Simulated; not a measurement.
**Ag3Sb: one candidate structure**

Aim: relax Ag3Sb from this start, Cu3Au (L1_2) type (Pm-3m, No. 221), and see where it ends.

Method: DFT PBE, scalar-relativistic, plane waves, PAW.

## (1) Starting point

The structure is cubic, space group Pm-3m (No. 221). The conventional cell has a = 4.334 Å, b = 4.334 Å, c = 4.334 Å, α = 90.00°, β = 90.00°, γ = 90.00°. Ag (site symmetry 4/mmm) is surrounded by 8 Ag at 3.06 Å and 4 Sb at 3.06 Å. Sb (site symmetry m-3m) is surrounded by 12 Ag at 3.06 Å.

Structure file:

```cif
data_structure
_symmetry_space_group_name_H-M 'P 1'
_symmetry_Int_Tables_number 1
_cell_length_a 4.3341
_cell_length_b 4.3341
_cell_length_c 4.3341
_cell_angle_alpha 90.000
_cell_angle_beta 90.000
_cell_angle_gamma 90.000
_cell_volume 81.42
loop_
_atom_site_label
_atom_site_type_symbol
_atom_site_fract_x
_atom_site_fract_y
_atom_site_fract_z
_atom_site_occupancy
Ag1 Ag 0.00000 0.50000 0.50000 1
Ag2 Ag 0.50000 0.00000 0.50000 1
Ag3 Ag 0.50000 0.50000 0.00000 1
Sb1 Sb 0.00000 0.00000 0.00000 1
```

## (2) Quick check of gap, pressure and forces

File input.yaml:

```yaml
crystal:
  lattice:
    - [4.3341441259, 0.0, 0.0]
    - [0.0, 4.3341441259, 0.0]
    - [0.0, 0.0, 4.3341441259]
  atoms:
    - { symbol: Ag, position: [0.0, 0.5, 0.5] }
    - { symbol: Ag, position: [0.5, 0.0, 0.5] }
    - { symbol: Ag, position: [0.5, 0.5, 0.0] }
    - { symbol: Sb, position: [0.0, 0.0, 0.0] }
basis:
  ecutwfc: 420
kpoints:
  mp_grid: { grid: [4, 4, 4] }
hamiltonian:
  xc: pbe
scf:
  occupations: { method: gaussian, width: 0.1 }
  lower_state_search: "off"
output:
  forces: true
  stress: true
  eigenvalues: true
```

The run is started by

```console
$ dft run input.yaml --threads 1 --pin off --max-ram 2560MiB --backend cpu --events-out ev --progress --plain --runs-dir out
```

Output (excerpt; [...] marks lines left out):

```text
Warning: RAYON_NUM_THREADS=1 ignored (pool sized by the plan → 1); use --threads N
[...]
Pseudopotentials: kind: paw
Pseudopotential: Ag, paw, valence charge 19, recommended cutoff 420 eV (normal), Ag.paw
Pseudopotential: Sb, paw, valence charge 15, recommended cutoff 420 eV (normal), Sb.paw
Functional definition: PBE
[...]
Crystal: 4 atoms, lattice volume = 81.416 Å³
Basis set: ecut = 420 eV, 1575 PW (Γ), exchange–correlation on 60×60×60 points (8 copies of the dense FFT grid, shifted against one another)
Bands: 44, of which v1, the nominal top of the filled ones, is band 36 counted from 1 (35 counted from 0)
Symmetry: 48 space group operations
Space group: Pm-3m (ITA 221), of the structure as read, at distance tolerance 4.3e-5 Å
k-points: 10 of 64
[...]
SCF iter   1: F=—  HF=-29255.940781 eV  |F-HF|=—  |Δ(HF+E_count)|=         —  Δρ=1.86e-3  dr2=1.22e-3  ethr=1.77e-3  ⟨swp⟩=6.8  Hψ=1737  notcnv=0  defer=4
[...]
SCF iter   7: F=-29255.941332 eV  HF=-29255.941332 eV  |F-HF|=1.86e-9  |Δ(HF+E_count)|=   1.28e-8  Δρ=2.38e-6  dr2=6.12e-9  ethr=1.39e-10  ⟨swp⟩=8.3  Hψ=1620  notcnv=0
[...]
SCF converged after 7 iterations
Free energy (F): -29255.941332 eV
[...]
E sigma→0 (E₀):  -29255.930632 eV
Entropy (-TS):   -0.021399 eV (-5.350 meV/atom)
Fermi energy:    14.750818 eV
[...]
--- Forces (eV/Å), atoms counted from 1 ---
  atom   1  Ag     0.00000000     0.00000000     0.00000000
  atom   2  Ag     0.00000000    -0.00000000    -0.00000000
  atom   3  Ag     0.00000000     0.00000000     0.00000000
  atom   4  Sb    -0.00000000     0.00000000     0.00000000
[...]
--- Stress (GPa, compression-positive) ---
       -2.769676       0.000000       0.000000
       -0.000000      -2.769676       0.000000
        0.000000      -0.000000      -2.769676
  P = ⅓ Tr σ = -2.7697 GPa (-27.697 kbar)
--- Band table (eV; the first three rows and the last of 10) ---
[...]
```

Wall time 2.1 s (1 thread of Arm Neoverse V2, shared host); peak memory 0.32 GiB.

The probe gives pressure -2.8 GPa, largest force 0.00 eV/Å, gap on this mesh none (metal). The gap decides the next run's mesh: 10×10×10 points.

## (3) Full relaxation

Edit input.yaml of step 2 so:

```diff
@@ -13,3 +13,3 @@
 kpoints:
-  mp_grid: { grid: [4, 4, 4] }
+  mp_grid: { grid: [10, 10, 10] }
 hamiltonian:
@@ -18,3 +18,2 @@
   occupations: { method: gaussian, width: 0.1 }
-  lower_state_search: "off"
 output:
@@ -23 +22,6 @@
   eigenvalues: true
+relax:
+  adjacent_minimum: "off"
+  f_tol: 0.01
+  max_steps: 80
+  cell: { stress_tol: 0.05 }
```

The run is started by

```console
$ dft run input.yaml --threads 1 --pin off --max-ram 2560MiB --backend cpu --events-out ev --progress --plain --runs-dir out
```

Output:

```text
Warning: RAYON_NUM_THREADS=1 ignored (pool sized by the plan → 1); use --threads N
Engine: dft, aarch64-unknown-linux-gnu
[... 4 set-up lines as earlier in the session ...]
  parameter kappa = 0.804
  parameter beta = 0.06672455060314922
  exchange = pbe_x(kappa = kappa, mu = beta*pi^2/3)
  correlation = pbe_c(beta = beta)
Crystal: 4 atoms, lattice volume = 81.416 Å³
Basis set: ecut = 420 eV, 1575 PW (Γ), exchange–correlation on 60×60×60 points (8 copies of the dense FFT grid, shifted against one another)
Bands: 44, of which v1, the nominal top of the filled ones, is band 36 counted from 1 (35 counted from 0)
[... 2 set-up lines as earlier in the session ...]
k-points: 56 of 1000
Non-local potential: Ag, projectors of the file, l = 0: 3, l = 1: 2, l = 2: 2, l = 3: 1
Non-local potential: Sb, projectors of the file, l = 0: 2, l = 1: 2, l = 2: 2, l = 3: 2
PAW form: soft (Blöchl's): semilocal exchange-correlation on the pseudo side does not see the compensation charge
PAW one-centre angular grid: Ag, 590 points (default); XC on 64 Gauss nodes
PAW one-centre angular grid: Sb, 590 points (default); XC on 64 Gauss nodes
Initial density: superposition of atomic densities (neutral atoms: chi_scale 0, normalization atom), corrected by the library's trained network
Initial wavefunctions: pseudopotential atomic-orbital guess
Functional: x = pbe(κ = 0.804, μ = 0.2195149727645171), c = pbe(β = 0.06672455060314922)
SCF iter   1: F=—  HF=-29256.023457 eV  |F-HF|=—  |Δ(HF+E_count)|=         —  Δρ=1.58e-3  dr2=1.40e-3  ethr=1.77e-3  ⟨swp⟩=6.9  Hψ=9723  notcnv=0  defer=20
preconditioner: auto → Resta (q_TF=auto, 2.673 Å⁻¹)  ε∞=7.8  [insulator: Δε(μ)=0.142 eV  Ē_g=9.695 eV  σ=0.100 eV  W_gap=0.54  n_scr=26 (ndim 8)  ℏωp=25.4 eV  f_vac=0.000  D(μ)=1.62/eV (n_scr^D=6)  ε∞_Penn≈7.8]
SCF iter   2: F=—  HF=-29256.023644 eV  |F-HF|=—  |Δ(HF+E_count)|=   1.87e-4  Δρ=9.22e-4  dr2=5.08e-4  ethr=1.94e-6  ⟨swp⟩=2.6  Hψ=4615  notcnv=0  defer=28
SCF iter   3: F=—  HF=-29256.023660 eV  |F-HF|=—  |Δ(HF+E_count)|=   1.61e-5  Δρ=3.21e-4  dr2=9.63e-5  ethr=7.06e-7  ⟨swp⟩=2.0  Hψ=3408  notcnv=0  defer=28
SCF iter   4: F=—  HF=-29256.023661 eV  |F-HF|=—  |Δ(HF+E_count)|=   1.22e-6  Δρ=8.64e-5  dr2=1.20e-5  ethr=1.34e-7  ⟨swp⟩=2.0  Hψ=3204  notcnv=0  defer=28
SCF iter   5: F=—  HF=-29256.023659 eV  |F-HF|=—  |Δ(HF+E_count)|=   2.05e-6  Δρ=2.36e-5  dr2=5.76e-7  ethr=1.67e-8  ⟨swp⟩=2.4  Hψ=3151  notcnv=0  defer=28
SCF iter   6: F=-29256.023659 eV  HF=-29256.023659 eV  |F-HF|=2.59e-9  |Δ(HF+E_count)|=   4.22e-8  Δρ=5.92e-6  dr2=3.20e-8  ethr=1.39e-10  ⟨swp⟩=8.7  Hψ=10576  notcnv=0
SCF 1 converged in 6 iterations: F = -29256.023659 eV  dr2 = 3.20e-8
relax step   1: F+E_penalty+E_count = -29256.02365935 eV  Δ(F+E_penalty+E_count) = +0.000e0 eV  max|allowed force component| = 6.055e-29 eV/Å  Δτ_max = 0.0000 Å  P = -2.158 GPa  Ω = 81.416 Å³  (6 SCF iters, dr2 threshold 1.00e-7 eV, accepted)
Crystal: 4 atoms, lattice volume = 77.388 Å³
Basis set: ecut = 420 eV, 1503 PW (Γ), exchange–correlation on 60×60×60 points (8 copies of the dense FFT grid, shifted against one another)
Initial density: handed on by an earlier stage of this run
Initial wavefunctions: those handed on with the density
iter 1 solved again at ethr=2.62e-5 eV; its pass at ethr=3.10e-3 eV (dr2=1.89e-2 eV) is discarded
SCF iter   1: F=—  HF=-29256.036897 eV  |F-HF|=—  |Δ(HF+E_count)|=         —  Δρ=4.36e-3  dr2=1.96e-2  ethr=2.62e-5  ⟨swp⟩=1.6  Hψ=11007  notcnv=0
preconditioner: auto → Resta (q_TF=auto, 2.696 Å⁻¹)  ε∞=4.7  [insulator: Δε(μ)=0.147 eV  Ē_g=15.102 eV  σ=0.100 eV  W_gap=0.62  n_scr=26 (ndim 8)  ℏωp=29.2 eV  f_vac=0.000  D(μ)=1.71/eV (n_scr^D=6)  ε∞_Penn≈4.7]
SCF iter   2: F=—  HF=-29256.031816 eV  |F-HF|=—  |Δ(HF+E_count)|=   5.08e-3  Δρ=1.38e-3  dr2=1.01e-3  ethr=2.62e-5  ⟨swp⟩=2.0  Hψ=3370  notcnv=0
SCF iter   3: F=—  HF=-29256.031600 eV  |F-HF|=—  |Δ(HF+E_count)|=   2.16e-4  Δρ=7.19e-4  dr2=2.73e-4  ethr=1.40e-6  ⟨swp⟩=1.1  Hψ=2472  notcnv=0
SCF iter   4: F=—  HF=-29256.031612 eV  |F-HF|=—  |Δ(HF+E_count)|=   1.25e-5  Δρ=1.04e-4  dr2=6.57e-6  ethr=3.79e-7  ⟨swp⟩=2.6  Hψ=4511  notcnv=0
SCF iter   5: F=-29256.031613 eV  HF=-29256.031613 eV  |F-HF|=1.00e-7  |Δ(HF+E_count)|=   1.06e-6  Δρ=1.70e-5  dr2=2.42e-7  ethr=5.56e-10  ⟨swp⟩=4.4  Hψ=10281  notcnv=0
SCF 2 converged in 5 iterations: F = -29256.031613 eV  dr2 = 2.42e-7
relax step   2: F+E_penalty+E_count = -29256.03161333 eV  Δ(F+E_penalty+E_count) = -7.954e-3 eV  max|allowed force component| = 2.281e-29 eV/Å  Δτ_max = 0.0000 Å  P = +1.854 GPa  Ω = 77.388 Å³  energy of the carried Pulay correction = +1.422e-3 eV  (5 SCF iters, dr2 threshold 4.00e-7 eV, accepted)
Crystal: 4 atoms, lattice volume = 79.199 Å³
Basis set: ecut = 420 eV, 1551 PW (Γ), exchange–correlation on 60×60×60 points (8 copies of the dense FFT grid, shifted against one another)
iter 1 solved again at ethr=5.71e-6 eV; its pass at ethr=3.10e-3 eV (dr2=4.11e-3 eV) is discarded
SCF iter   1: F=—  HF=-29256.041674 eV  |F-HF|=—  |Δ(HF+E_count)|=         —  Δρ=1.99e-3  dr2=4.29e-3  ethr=5.71e-6  ⟨swp⟩=1.8  Hψ=10955  notcnv=0
preconditioner: auto → Resta (q_TF=auto, 2.685 Å⁻¹)  ε∞=7.7  [insulator: Δε(μ)=0.145 eV  Ē_g=9.900 eV  σ=0.100 eV  W_gap=0.60  n_scr=26 (ndim 8)  ℏωp=25.7 eV  f_vac=0.000  D(μ)=1.68/eV (n_scr^D=6)  ε∞_Penn≈7.7]
SCF iter   2: F=—  HF=-29256.040585 eV  |F-HF|=—  |Δ(HF+E_count)|=   1.09e-3  Δρ=6.65e-4  dr2=3.32e-4  ethr=5.71e-6  ⟨swp⟩=2.0  Hψ=3277  notcnv=0
SCF iter   3: F=—  HF=-29256.040565 eV  |F-HF|=—  |Δ(HF+E_count)|=   1.99e-5  Δρ=3.39e-4  dr2=6.76e-5  ethr=4.62e-7  ⟨swp⟩=1.3  Hψ=2487  notcnv=0
SCF iter   4: F=—  HF=-29256.040560 eV  |F-HF|=—  |Δ(HF+E_count)|=   5.77e-6  Δρ=5.57e-5  dr2=1.93e-6  ethr=9.39e-8  ⟨swp⟩=2.6  Hψ=4175  notcnv=0
SCF iter   5: F=-29256.040560 eV  HF=-29256.040560 eV  |F-HF|=6.72e-8  |Δ(HF+E_count)|=   3.57e-7  Δρ=1.21e-5  dr2=1.29e-7  ethr=5.56e-10  ⟨swp⟩=5.4  Hψ=9688  notcnv=0
SCF 3 converged in 5 iterations: F = -29256.040560 eV  dr2 = 1.29e-7
relax step   3: F+E_penalty+E_count = -29256.04055999 eV  Δ(F+E_penalty+E_count) = -8.947e-3 eV  max|allowed force component| = 1.492e-29 eV/Å  Δτ_max = 0.0000 Å  P = -0.110 GPa  Ω = 79.199 Å³  energy of the carried Pulay correction = +7.741e-4 eV  (5 SCF iters, dr2 threshold 4.00e-7 eV, accepted)
Crystal: 4 atoms, lattice volume = 79.092 Å³
iter 1 solved again at ethr=9.34e-9 eV; its pass at ethr=3.10e-3 eV (dr2=6.72e-6 eV) is discarded
SCF iter   1: F=—  HF=-29256.040588 eV  |F-HF|=—  |Δ(HF+E_count)|=         —  Δρ=1.08e-4  dr2=1.27e-5  ethr=9.34e-9  ⟨swp⟩=2.1  Hψ=10243  notcnv=0
preconditioner: auto → Resta (q_TF=auto, 2.686 Å⁻¹)  ε∞=7.8  [insulator: Δε(μ)=0.144 eV  Ē_g=9.884 eV  σ=0.100 eV  W_gap=0.59  n_scr=26 (ndim 8)  ℏωp=25.7 eV  f_vac=0.000  D(μ)=1.68/eV (n_scr^D=6)  ε∞_Penn≈7.8]
SCF iter   2: F=—  HF=-29256.040636 eV  |F-HF|=—  |Δ(HF+E_count)|=   4.83e-5  Δρ=3.70e-5  dr2=9.46e-7  ethr=9.34e-9  ⟨swp⟩=2.0  Hψ=3467  notcnv=0
SCF iter   3: F=—  HF=-29256.040636 eV  |F-HF|=—  |Δ(HF+E_count)|=   2.10e-7  Δρ=1.83e-5  dr2=1.96e-7  ethr=1.31e-9  ⟨swp⟩=1.0  Hψ=2464  notcnv=0
SCF iter   4: F=-29256.040636 eV  HF=-29256.040636 eV  |F-HF|=8.88e-10  |Δ(HF+E_count)|=   1.89e-8  Δρ=3.29e-6  dr2=5.58e-9  ethr=4.24e-11  ⟨swp⟩=3.1  Hψ=10208  notcnv=0
SCF 4 converged in 4 iterations: F = -29256.040636 eV  dr2 = 5.58e-9
relax step   4: F+E_penalty+E_count = -29256.04063587 eV  Δ(F+E_penalty+E_count) = -7.589e-5 eV  max|allowed force component| = 9.953e-29 eV/Å  Δτ_max = 0.0000 Å  P = -0.002 GPa  Ω = 79.092 Å³  energy of the carried Pulay correction = +8.121e-4 eV  (4 SCF iters, dr2 threshold 3.05e-8 eV, accepted)
Initial wavefunctions: pseudopotential atomic-orbital guess (no wavefunctions were taken with the density)
iter 1 solved again at ethr=6.71e-8 eV; its pass at ethr=3.10e-3 eV (dr2=4.83e-5 eV) is discarded
SCF iter   1: F=—  HF=-29256.039737 eV  |F-HF|=—  |Δ(HF+E_count)|=         —  Δρ=7.01e-5  dr2=7.01e-7  ethr=6.71e-8  ⟨swp⟩=3.2  Hψ=15541  notcnv=0
preconditioner: auto → Resta (q_TF=auto, 2.686 Å⁻¹)  ε∞=7.8  [insulator: Δε(μ)=0.145 eV  Ē_g=9.886 eV  σ=0.100 eV  W_gap=0.59  n_scr=26 (ndim 8)  ℏωp=25.7 eV  f_vac=0.000  D(μ)=1.68/eV (n_scr^D=6)  ε∞_Penn≈7.8]
SCF iter   2: F=—  HF=-29256.039785 eV  |F-HF|=—  |Δ(HF+E_count)|=   4.81e-5  Δρ=3.35e-5  dr2=1.72e-7  ethr=9.73e-10  ⟨swp⟩=2.0  Hψ=4313  notcnv=0
SCF iter   3: F=—  HF=-29256.039785 eV  |F-HF|=—  |Δ(HF+E_count)|=   1.50e-7  Δρ=1.06e-5  dr2=1.48e-8  ethr=2.39e-10  ⟨swp⟩=2.5  Hψ=4472  notcnv=0
SCF iter   4: F=—  HF=-29256.039785 eV  |F-HF|=—  |Δ(HF+E_count)|=   1.78e-8  Δρ=6.47e-7  dr2=1.77e-10  ethr=2.06e-11  ⟨swp⟩=2.0  Hψ=3531  notcnv=0
SCF iter   5: F=-29256.039785 eV  HF=-29256.039785 eV  |F-HF|=7.28e-12  |Δ(HF+E_count)|=  1.82e-10  Δρ=8.09e-8  dr2=4.29e-12  ethr=1.00e-12  ⟨swp⟩=5.1  Hψ=9535  notcnv=0
SCF 5 converged in 5 iterations: F = -29256.039785 eV  dr2 = 4.29e-12
relax step   5: F+E_penalty+E_count = -29256.03978512 eV  Δ(F+E_penalty+E_count) = +8.507e-4 eV  max|allowed force component| = 9.138e-29 eV/Å  Δτ_max = 0.0000 Å  P = +0.004 GPa  Ω = 79.092 Å³  stress off target by 4.11e-3 GPa  SCF on the basis re-selected at this cell (its energy is not comparable with the rows above)  (5 SCF iters)
basis re-selected at this cell: Δ(F+E_penalty+E_count) = +8.507e-4 eV, ΔP = +0.006 GPa vs the last step (what re-selecting the basis moved, of the pressure what is left beyond the Pulay correction that the steps carried, after the strain that the cell walked since its last selection, with what the two solves' SCF thresholds leave and, on support functions, any second-order correction that the steps lacked; it is no measure of the basis error at this ecutwfc). This SCF's stress stands 4.11e-3 GPa from its target on what of the cell is left free (relax.cell.stress_tol is 5.00e-2 GPa) and its largest allowed force component is 9.14e-29 eV/Å (relax.f_tol is 1.00e-2 eV/Å): within both
SCF converged after 5 iterations
Free energy (F): -29256.039785 eV
Harris-Foulkes:  -29256.039785 eV  (|F-HF|=7.28e-12)
Internal energy: -29256.031388 eV  (E = F + TS)
E sigma→0 (E₀):  -29256.035587 eV
Entropy (-TS):   -0.008397 eV (-2.099 meV/atom)
Fermi energy:    15.211766 eV
--- Per-component energies (eV) ---
  E_band       = -920.255454
  E_kinetic    = 1787.891135
  E_local      = -8540.483678  (includes V_loc(G=0)·N_el)
  E_nonlocal   = 603.749891
  E_hartree    = 3879.777619
  E_xc         = -692.416264
  E_vxc        = -800.123875  (∫ρ·V_xc dr)
  E_paw        = -16282.664408  (= ΣΔE_a)
  E_vpaw       = -1730.845107  (= ΣTr[D̂ρ^β])
  E_aug_tail   = 0.000921  (compensation charges beyond the density's cutoff)
  E_ewald      = -10011.886603
  E_smearing   = -0.008397  (= −TS)
  E_closure    = 0.000000  (closes the sum)
  Σ components = -29256.039785   (vs F -29256.039785, Δ=0.00e0)
--- Forces (eV/Å), atoms counted from 1 ---
  atom   1  Ag     0.00000000     0.00000000    -0.00000000
  atom   2  Ag     0.00000000     0.00000000     0.00000000
  atom   3  Ag     0.00000000     0.00000000     0.00000000
  atom   4  Sb    -0.00000000     0.00000000    -0.00000000
  max |Σ_I F_I| component: 1.39e-28 eV/Å
--- Stress (GPa, compression-positive) ---
        0.004114      -0.000000       0.000000
       -0.000000       0.004114       0.000000
        0.000000       0.000000       0.004114
  P = ⅓ Tr σ = 0.0041 GPa (0.041 kbar)
--- Band table (eV; the first three rows and the last of 56) ---
  k-point 0: bands = ["-76.8568", "-76.8487", "-76.8487", "-40.3663", "-40.3663", "-40.3663", "-40.3417", "-40.3417", "-40.3417", "-40.2938", "-40.2938", "-40.2938", "-13.8729", "-13.8729", "-13.8706", "-13.8706", "-13.8706", "4.2222", "9.0815", "9.5994", "9.5994", "9.5994", "9.6972", "9.6972", "10.8958", "10.8958", "10.8958", "11.4633", "11.4633", "11.7799", "12.0149", "12.0149", "12.0149", "13.3797", "13.3797", "13.3797", "14.4894", "18.9060", "18.9060", "21.2994", "21.2994", "21.2994", "23.8383", "23.8383"]
  k-point 1: bands = ["-76.8566", "-76.8489", "-76.8487", "-40.3656", "-40.3656", "-40.3651", "-40.3419", "-40.3419", "-40.3417", "-40.2951", "-40.2944", "-40.2944", "-13.8728", "-13.8724", "-13.8706", "-13.8706", "-13.8706", "4.2873", "9.1274", "9.6151", "9.6167", "9.6167", "9.6652", "9.7447", "10.8408", "10.8408", "10.8765", "11.4104", "11.4632", "11.7459", "11.8877", "11.8877", "12.0150", "12.7043", "13.6212", "13.6212", "15.0558", "18.9360", "19.0724", "21.2027", "21.2027", "21.2447", "23.3634", "23.6142"]
  k-point 2: bands = ["-76.8561", "-76.8494", "-76.8487", "-40.3634", "-40.3634", "-40.3617", "-40.3425", "-40.3425", "-40.3418", "-40.2987", "-40.2959", "-40.2959", "-13.8726", "-13.8711", "-13.8706", "-13.8705", "-13.8705", "4.4725", "9.2457", "9.5345", "9.6584", "9.6619", "9.6619", "9.8800", "10.7191", "10.7191", "10.8236", "11.2371", "11.4587", "11.6342", "11.6342", "11.6502", "11.8639", "12.0152", "14.1834", "14.1834", "15.5932", "19.0307", "19.3913", "20.7531", "20.7531", "21.4695", "22.4165", "23.5153"]
  k-point 55: bands = ["-76.8514", "-76.8514", "-76.8514", "-40.3716", "-40.3716", "-40.3716", "-40.3614", "-40.3204", "-40.3204", "-40.3204", "-40.2854", "-40.2854", "-13.8727", "-13.8727", "-13.8727", "-13.8652", "-13.8652", "5.4997", "9.5687", "9.5687", "9.5687", "10.3675", "10.3675", "10.3675", "10.9813", "10.9813", "10.9813", "11.1119", "11.1119", "11.6664", "11.6664", "11.6664", "11.8347", "11.8347", "11.8347", "11.9757", "14.6644", "16.4904", "16.4904", "16.4904", "25.3408", "25.3408", "25.3408", "28.4158"]
--- Relaxed structure (4 steps of the walk, 4 accepted, 1 SCFs on fresh bases) ---
  F+E_penalty+E_count = -29256.03978512 eV   max|allowed force component| = 9.138e-29 eV/Å   (the final SCF, on the basis selected at the relaxed cell)
  cell:  # Å, volume = 79.0917 Å³
    - [4.2924996311471535, 3.8117363482664036e-34, -8.024708101613482e-36]
    - [6.379642940782718e-34, 4.2924996311471535, 1.2839532962581572e-34]
    - [-8.024708101613482e-36, 1.2839532962581572e-34, 4.2924996311471535]
  atoms:
    - { symbol: Ag, position: [3.7030185744392354e-36, 0.49999999999999994, 0.49999999999999994] }
    - { symbol: Ag, position: [0.49999999999999994, 1.851509287313068e-36, 0.49999999999999994] }
    - { symbol: Ag, position: [0.49999999999999994, 0.49999999999999994, 1.851509287313076e-36] }
    - { symbol: Sb, position: [3.3327167171394604e-35, -2.7772639309544613e-36, 1.851509287286135e-36] }
```

Run time: 45 s. Hardware: 1 thread of Arm Neoverse V2, shared host; peak memory 0.44 GiB.

The steps of the relaxation:

```csv
step,E - E(step 1) (eV/cell),largest force component (eV/Å),pressure (GPa),volume (Å³)
1,0.0000,0.0000,-2.16,81.42
2,-0.0080,0.0000,1.85,77.39
3,-0.0169,0.0000,-0.11,79.20
4,-0.0170,0.0000,0.00,79.09
5,-0.0161,0.0000,0.00,79.09
```

Step 1 is the start. Step 5 repeats the geometry before it on a plane-wave basis chosen anew for that cell, so its energy need not be comparable with the rows above.

|  | before | after | change |
| --- | --- | --- | --- |
| a (Å) | 4.334 | 4.292 | -1.0 % |
| b (Å) | 4.334 | 4.292 | -1.0 % |
| c (Å) | 4.334 | 4.292 | -1.0 % |
| volume (Å³/atom) | 20.35 | 19.77 | -2.9 % |
| shortest distance (Å) | 3.065 | 3.035 | -1.0 % |
| space group (0.01 Å) | Pm-3m | Pm-3m | same |

Forces and stress were held to the start's 48 operations: a distortion of lower symmetry was not tested.

## (4) Variant: occupations.width 0.001

Edit input.yaml of step 3 so:

```diff
@@ -17,7 +17,7 @@
 scf:
-  occupations: { method: gaussian, width: 0.1 }
+  occupations: { method: gaussian, width: 0.001 }
 output:
   forces: true
+  eigenvalues: true
   stress: true
-  eigenvalues: true
 relax:
```

The run is started by

```console
$ dft run input.yaml --threads 1 --pin off --max-ram 2560MiB --backend cpu --events-out ev --progress --plain --runs-dir out
```

Output (excerpt; [...] marks lines left out):

```text
Warning: RAYON_NUM_THREADS=1 ignored (pool sized by the plan → 1); use --threads N
[...]
[... 4 set-up lines as earlier in the session ...]
[...]
Crystal: 4 atoms, lattice volume = 81.416 Å³
Basis set: ecut = 420 eV, 1575 PW (Γ), exchange–correlation on 60×60×60 points (8 copies of the dense FFT grid, shifted against one another)
Bands: 44, of which v1, the nominal top of the filled ones, is band 36 counted from 1 (35 counted from 0)
[... 2 set-up lines as earlier in the session ...]
k-points: 56 of 1000
[...]
SCF iter   1: F=—  HF=-29256.018322 eV  |F-HF|=—  |Δ(HF+E_count)|=         —  Δρ=1.56e-3  dr2=1.43e-3  ethr=1.77e-3  ⟨swp⟩=6.6  Hψ=9717  notcnv=0
[...]
--- Stress (GPa, compression-positive) ---
        0.006038      -0.000000       0.000000
       -0.000000       0.006038       0.000000
        0.000000       0.000000       0.006038
  P = ⅓ Tr σ = 0.0060 GPa (0.060 kbar)
--- Band table (eV; the first three rows and the last of 56) ---
[...]
--- Relaxed structure (4 steps of the walk, 4 accepted, 1 SCFs on fresh bases) ---
  F+E_penalty+E_count = -29256.03395030 eV   max|allowed force component| = 1.249e-29 eV/Å   (the final SCF, on the basis selected at the relaxed cell)
  cell:  # Å, volume = 79.1519 Å³
    - [4.293589103430973, 1.0913603018194335e-33, -6.419766481290786e-34]
    - [1.0913603018194335e-33, 4.293589103430973, 3.209883240645393e-35]
    - [-5.135813185032629e-34, 3.209883240645393e-35, 4.293589103430973]
  atoms:
    - { symbol: Ag, position: [1.2034810367439016e-35, 0.5, 0.5] }
    - { symbol: Ag, position: [0.5, -2.777263930928579e-36, 0.5] }
    - { symbol: Ag, position: [0.5, 0.5, -9.257546436104501e-37] }
    - { symbol: Sb, position: [1.5737828941994452e-35, -5.578044250970472e-47, 2.7772639309407797e-36] }
```

Run time: 46 s. Hardware: 1 thread of Arm Neoverse V2, shared host; peak memory 0.44 GiB.

| run | ending | energy change | pressure (GPa) | gap (eV) | force (eV/Å) | cycles | time |
| --- | --- | --- | --- | --- | --- | --- | --- |
| step 3 | converged | 0 | 0.0 | 0.00 | 0.00 | - | 45 s |
| variant | converged | +0.4 meV/atom (σ→0) | 0.0 | 0.00 | 0.00 | - | 46 s |

Changing the smearing moves the energy by +0.4 meV/atom (σ→0 values), and the final volume goes from 79.09 to 79.15 Å³.

[end of part 1 of 2]
